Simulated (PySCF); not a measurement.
# C2H7GaO: NMR shifts at several levels of theory, part 2 of 2

PySCF 2.14.0. Atoms count from 0.

## (6) Shielding tensors: PBE0/cc-pVDZ

What the job is given:

```
{"job": {"kind": "nmr", "xc": "PBE0", "basis": "cc-pVDZ", "pop": true}, "charge": 0, "multiplicity": 1}
C     -2.164249    -0.407719     0.242705
O     -0.792443    -0.568252     0.418416
Ga     0.481514     0.564164    -0.128157
C      2.297532    -0.006590     0.302049
H     -2.572808    -1.198992    -0.413337
H     -2.690025    -0.486104     1.212035
H     -2.442940     0.567222    -0.205676
H     -0.047566     1.851936    -0.855917
H      2.329312    -1.093353     0.464407
H      2.632999     0.487839     1.228001
H      3.006799     0.263812    -0.494605
```

Level: GIAO PBE0/cc-pVDZ NMR shielding, non-relativistic, gas phase.

Output:

```text
coarse grid: 40264 points
cycle   1  E = -2079.9211039044  dE = -2.945e-01  |g| = 7.617e-01  |ddm| = 5.790e+00
cycle   2  E = -2079.4196316131  dE =  5.015e-01  |g| = 1.675e+00  |ddm| = 3.501e+00
cycle   3  E = -2080.0377654804  dE = -6.181e-01  |g| = 1.763e-01  |ddm| = 2.482e+00
cycle   4  E = -2080.0441841991  dE = -6.419e-03  |g| = 8.089e-02  |ddm| = 4.316e-01
cycle   5  E = -2080.0459063741  dE = -1.722e-03  |g| = 8.214e-03  |ddm| = 1.594e-01
cycle   6  E = -2080.0459266884  dE = -2.031e-05  |g| = 1.553e-03  |ddm| = 1.995e-02
cycle   7  E = -2080.0459273772  dE = -6.888e-07  |g| = 4.023e-04  |ddm| = 5.449e-03
final grid: 84520 points
cycle   8  E = -2080.0459793553  dE = -2.632e-08  |g| = 3.588e-04  |ddm| = 2.086e-03
cycle   9  E = -2080.0459793490  dE =  6.274e-09  |g| = 4.013e-04  |ddm| = 1.601e-03
cycle  10  E = -2080.0459793873  dE = -3.825e-08  |g| = 1.026e-04  |ddm| = 7.830e-04
cycle  11  E = -2080.0459793894  dE = -2.079e-09  |g| = 1.205e-05  |ddm| = 1.763e-04
cycle  12  E = -2080.0459793894  dE = -4.320e-11  |g| = 2.734e-06  |ddm| = 2.792e-05
converged SCF energy = -2080.0459793894

GIAO shielding tensors (ppm)
atom      isotropic    diamagn.    paramagn.     s11        s22        s33       span
  0 C      140.279     239.966     -99.687    113.832    114.002    193.003     79.171
  1 O      211.008     390.496    -179.488      1.552    271.494    359.979    358.428
  2 Ga    1510.611    2642.103   -1131.493   1370.197   1458.093   1703.541    333.344
  3 C      200.619     243.789     -43.169    190.614    201.593    209.651     19.037
  4 H       27.386      28.289      -0.903     23.318     24.981     33.860     10.543
  5 H       27.385      27.946      -0.562     23.364     25.013     33.777     10.413
  6 H       27.230      29.200      -1.969     23.395     25.245     33.052      9.657
  7 H       25.467      29.481      -4.014     19.487     20.354     36.559     17.071
  8 H       31.044      29.160       1.884     25.802     28.808     38.522     12.720
  9 H       31.336      28.148       3.188     26.884     28.180     38.944     12.059
 10 H       31.279      28.106       3.174     26.772     28.097     38.968     12.197
```

Wall time 8.9 s (1 thread of Arm Neoverse V1, shared host); peak memory 0.57 GiB.

This run: δ C0 56.5, C3 -3.9, O1 132.3, Ga2 382, H7 5.82, H4 3.96 ppm (means over like atoms).

## (7) Shielding tensors: PBE0/cc-pVTZ

The job, as its differences from that of step 6:

```diff
@@ -1,2 +1,2 @@
-{"job": {"kind": "nmr", "xc": "PBE0", "basis": "cc-pVDZ", "pop": true}, "charge": 0, "multiplicity": 1}
+{"job": {"kind": "nmr", "xc": "PBE0", "basis": "cc-pVTZ", "pop": true}, "charge": 0, "multiplicity": 1}
 C     -2.164249    -0.407719     0.242705
```

Level: GIAO PBE0/cc-pVTZ NMR shielding, non-relativistic, gas phase.

Output:

```text
coarse grid: 40264 points
cycle   1  E = -2080.0246037855  dE = -3.177e-01  |g| = 8.947e-01  |ddm| = 8.203e+00
cycle   2  E = -2079.4555152384  dE =  5.691e-01  |g| = 1.862e+00  |ddm| = 7.870e+00
cycle   3  E = -2080.1566500197  dE = -7.011e-01  |g| = 2.589e-01  |ddm| = 5.733e+00
cycle   4  E = -2080.1692108098  dE = -1.256e-02  |g| = 8.466e-02  |ddm| = 9.581e-01
cycle   5  E = -2080.1706139830  dE = -1.403e-03  |g| = 1.328e-02  |ddm| = 2.955e-01
cycle   6  E = -2080.1706581818  dE = -4.420e-05  |g| = 4.538e-03  |ddm| = 4.874e-02
cycle   7  E = -2080.1706624494  dE = -4.268e-06  |g| = 9.526e-04  |ddm| = 1.910e-02
final grid: 84520 points
cycle   8  E = -2080.1706069025  dE = -4.922e-08  |g| = 1.003e-03  |ddm| = 9.727e-03
cycle   9  E = -2080.1706067992  dE =  1.033e-07  |g| = 1.264e-03  |ddm| = 8.334e-03
cycle  10  E = -2080.1706070581  dE = -2.589e-07  |g| = 2.508e-04  |ddm| = 4.035e-03
cycle  11  E = -2080.1706070689  dE = -1.087e-08  |g| = 1.611e-05  |ddm| = 6.675e-04
cycle  12  E = -2080.1706070690  dE = -5.639e-11  |g| = 3.400e-06  |ddm| = 5.315e-05
converged SCF energy = -2080.1706070690

GIAO shielding tensors (ppm)
atom      isotropic    diamagn.    paramagn.     s11        s22        s33       span
  0 C      129.191     237.042    -107.851    100.992    101.696    184.885     83.893
  1 O      215.089     381.055    -165.967     15.169    273.636    356.462    341.293
  2 Ga    1391.171    2641.015   -1249.844   1243.995   1309.211   1620.306    376.311
  3 C      193.469     236.281     -42.812    183.596    194.497    202.314     18.717
  4 H       27.338      28.372      -1.034     23.367     24.829     33.819     10.452
  5 H       27.332      28.245      -0.913     23.376     24.881     33.738     10.362
  6 H       27.182      28.602      -1.420     23.359     25.149     33.040      9.681
  7 H       25.537      28.838      -3.301     19.891     20.374     36.345     16.454
  8 H       31.129      27.888       3.241     25.932     28.937     38.517     12.585
  9 H       31.425      27.922       3.504     27.020     28.225     39.031     12.011
 10 H       31.312      27.979       3.333     26.774     28.113     39.050     12.276
```

Run time: 26 s. Hardware: 1 thread of Arm Neoverse V1, shared host; peak memory 0.98 GiB.

Key values: δ C0 58.1, C3 -6.2, O1 119.8, Ga2 411, H7 5.75, H4 4.01 ppm (means over like atoms).

## (8) Nuclear shieldings: PBE0/aug-cc-pVDZ

The job, as its differences from that of step 7:

```diff
@@ -1,2 +1,2 @@
-{"job": {"kind": "nmr", "xc": "PBE0", "basis": "cc-pVTZ", "pop": true}, "charge": 0, "multiplicity": 1}
+{"job": {"kind": "nmr", "xc": "PBE0", "basis": "aug-cc-pVDZ", "pop": true}, "charge": 0, "multiplicity": 1}
 C     -2.164249    -0.407719     0.242705
```

With the program's defaults for keys left out, this is: GIAO PBE0/aug-cc-pVDZ NMR shielding, non-relativistic, gas phase.

Output:

```text
coarse grid: 40264 points
cycle   1  E = -2079.9354865692  dE = -3.074e-01  |g| = 7.652e-01  |ddm| = 6.538e+00
cycle   2  E = -2079.4430015186  dE =  4.925e-01  |g| = 1.673e+00  |ddm| = 3.583e+00
cycle   3  E = -2080.0520199347  dE = -6.090e-01  |g| = 1.815e-01  |ddm| = 2.387e+00
cycle   4  E = -2080.0587803540  dE = -6.760e-03  |g| = 7.871e-02  |ddm| = 4.910e-01
cycle   5  E = -2080.0603817754  dE = -1.601e-03  |g| = 9.618e-03  |ddm| = 1.685e-01
cycle   6  E = -2080.0604072256  dE = -2.545e-05  |g| = 1.886e-03  |ddm| = 3.084e-02
cycle   7  E = -2080.0604081325  dE = -9.069e-07  |g| = 4.393e-04  |ddm| = 8.115e-03
final grid: 84520 points
cycle   8  E = -2080.0604607251  dE = -4.844e-08  |g| = 3.923e-04  |ddm| = 5.537e-03
cycle   9  E = -2080.0604607065  dE =  1.853e-08  |g| = 5.045e-04  |ddm| = 2.190e-03
cycle  10  E = -2080.0604607577  dE = -5.120e-08  |g| = 1.327e-04  |ddm| = 9.533e-04
cycle  11  E = -2080.0604607612  dE = -3.453e-09  |g| = 5.858e-06  |ddm| = 2.693e-04
cycle  12  E = -2080.0604607612  dE = -1.910e-11  |g| = 2.748e-06  |ddm| = 2.125e-05
converged SCF energy = -2080.0604607612

GIAO shielding tensors (ppm)
atom      isotropic    diamagn.    paramagn.     s11        s22        s33       span
  0 C      139.620     202.336     -62.717    111.284    112.725    194.849     83.565
  1 O      224.916     377.297    -152.381     40.776    279.476    354.496    313.719
  2 Ga    1488.999    2633.948   -1144.949   1333.754   1420.830   1712.413    378.659
  3 C      199.967     207.564      -7.597    188.809    200.408    210.685     21.875
  4 H       27.325      27.889      -0.563     23.305     24.863     33.808     10.503
  5 H       27.327      28.562      -1.235     23.335     24.912     33.734     10.400
  6 H       27.180      27.655      -0.475     23.245     25.142     33.154      9.909
  7 H       25.392      25.311       0.081     19.691     20.212     36.272     16.581
  8 H       31.116      25.316       5.799     26.026     28.989     38.331     12.305
  9 H       31.425      26.474       4.951     27.142     28.282     38.851     11.708
 10 H       31.365      27.725       3.640     26.983     28.205     38.907     11.925
```

It took 16 s on 1 thread of Arm Neoverse V1, shared host; peak memory 0.85 GiB.

Key values: δ C0 55.5, C3 -4.9, O1 111.0, Ga2 386, H7 6.00, H4 4.12 ppm (means over like atoms).

## (9) Shielding tensors: PBE0/pcSseg-0

The job, as its differences from that of step 8:

```diff
@@ -1,2 +1,2 @@
-{"job": {"kind": "nmr", "xc": "PBE0", "basis": "aug-cc-pVDZ", "pop": true}, "charge": 0, "multiplicity": 1}
+{"job": {"kind": "nmr", "xc": "PBE0", "basis": "pcSseg-0", "pop": true}, "charge": 0, "multiplicity": 1}
 C     -2.164249    -0.407719     0.242705
```

Level: GIAO PBE0/pcSseg-0 NMR shielding, non-relativistic, gas phase.

Output:

```text
coarse grid: 40264 points
cycle   1  E = -2077.4008831068  dE = -8.110e-01  |g| = 7.079e-01  |ddm| = 3.047e+00
cycle   2  E = -2076.9816835536  dE =  4.192e-01  |g| = 1.549e+00  |ddm| = 2.395e+00
cycle   3  E = -2077.4969594934  dE = -5.153e-01  |g| = 1.499e-01  |ddm| = 1.854e+00
cycle   4  E = -2077.5014804909  dE = -4.521e-03  |g| = 7.404e-02  |ddm| = 2.324e-01
cycle   5  E = -2077.5028731040  dE = -1.393e-03  |g| = 5.959e-03  |ddm| = 7.313e-02
cycle   6  E = -2077.5028834778  dE = -1.037e-05  |g| = 1.630e-03  |ddm| = 1.070e-02
cycle   7  E = -2077.5028841386  dE = -6.608e-07  |g| = 5.109e-04  |ddm| = 2.014e-03
final grid: 84520 points
cycle   8  E = -2077.5027805817  dE =  3.490e-09  |g| = 5.793e-04  |ddm| = 1.049e-03
cycle   9  E = -2077.5027805595  dE =  2.213e-08  |g| = 6.682e-04  |ddm| = 9.940e-04
cycle  10  E = -2077.5027806607  dE = -1.012e-07  |g| = 7.444e-05  |ddm| = 5.262e-04
cycle  11  E = -2077.5027806618  dE = -1.090e-09  |g| = 4.087e-06  |ddm| = 7.578e-05
cycle  12  E = -2077.5027806618  dE = -6.821e-12  |g| = 1.663e-06  |ddm| = 6.628e-06
converged SCF energy = -2077.5027806618

GIAO shielding tensors (ppm)
atom      isotropic    diamagn.    paramagn.     s11        s22        s33       span
  0 C      130.806     240.797    -109.991    102.945    103.213    186.258     83.313
  1 O      210.354     399.375    -189.021    -42.111    279.253    393.918    436.029
  2 Ga    1450.287    2631.213   -1180.926   1295.772   1412.436   1642.654    346.882
  3 C      197.121     257.012     -59.892    186.505    199.210    205.647     19.142
  4 H       28.362      27.346       1.016     23.819     26.005     35.263     11.443
  5 H       28.312      27.243       1.069     23.785     25.984     35.167     11.382
  6 H       28.558      27.861       0.697     24.469     26.573     34.631     10.162
  7 H       26.432      29.197      -2.766     20.101     22.072     37.122     17.021
  8 H       32.557      30.831       1.726     27.293     30.542     39.835     12.542
  9 H       32.835      30.646       2.189     28.342     29.645     40.519     12.177
 10 H       32.780      30.580       2.200     28.365     29.462     40.511     12.146
```

Wall time 4.7 s (1 thread of Arm Neoverse V1, shared host); peak memory 0.45 GiB.

Key values: δ C0 62.7, C3 -3.6, O1 127.5, Ga2 464, H7 6.40, H4 4.42 ppm (means over like atoms).

## (10) Side by side: NMR shifts

Shifts (ppm), means over like atoms, with basis size and wall time:

| run | C0 | C3 | H7 | H4 | H8 | O1 | Ga2 | functions | time |
| --- | --- | --- | --- | --- | --- | --- | --- | --- | --- |
| PBE0/6-31G* | 56.8 | -1.4 | 6.42 | 4.02 | 0.06 | 116.3 | 379 | 88 | 7.3 s |
| PBE0/def2-SVP | 55.8 | -4.8 | 5.72 | 3.86 | 0.06 | 127.4 | 389 | 109 | 8.4 s |
| PBE0/def2-TZVP | 58.4 | -5.9 | 5.90 | 4.00 | -0.04 | 116.1 | 433 | 183 | 18 s |
| PBE0/cc-pVDZ | 56.5 | -3.9 | 5.82 | 3.96 | 0.07 | 132.3 | 382 | 104 | 8.9 s |
| PBE0/cc-pVTZ | 58.1 | -6.2 | 5.75 | 4.01 | 0.00 | 119.8 | 411 | 231 | 26 s |
| PBE0/aug-cc-pVDZ | 55.5 | -4.9 | 6.00 | 4.12 | 0.09 | 111.0 | 386 | 168 | 16 s |
| PBE0/pcSseg-0 | 62.7 | -3.6 | 6.40 | 4.42 | 0.11 | 127.5 | 464 | 66 | 4.7 s |

## (11) What came out

This closing draws on all 2 parts.

```
                                                            quantity                  value
                                                         point group                     C1
                                rotational constants (main isotopes)  15.44, 2.61, 2.30 GHz
                                13C shifts against TMS (PBE0/6-31G*)         56.8, -1.4 ppm
1H shifts against TMS (PBE0/6-31G*, means over atoms taken as alike)   6.42, 4.02, 0.06 ppm
                                17O shifts against H2O (PBE0/6-31G*)              116.3 ppm
                             71Ga shifts against GaH4- (PBE0/6-31G*)                379 ppm
                                           range of the shift of Ga2         379 to 464 ppm
```

In words: Single values in the summary come from the first run of each kind that ended normally (PBE0/6-31G*), which need not be the best level. The optimisation took 7 steps and gained 0.443 eV; among the close pairs (by a distance rule), Ga2–C3 changed most, from 2.070 to 1.952 Å. At PBE0/6-31G*: The largest span, 361 ppm, is at O1, where the paramagnetic term is -179 ppm. Across the 7 runs the shift of Ga2 moves most, between 379 (PBE0/6-31G*) and 464 ppm (PBE0/pcSseg-0). Part of that comes from the computed reference. Spin-orbit coupling is left out, which matters for shieldings and couplings at and beside the heavy atoms.
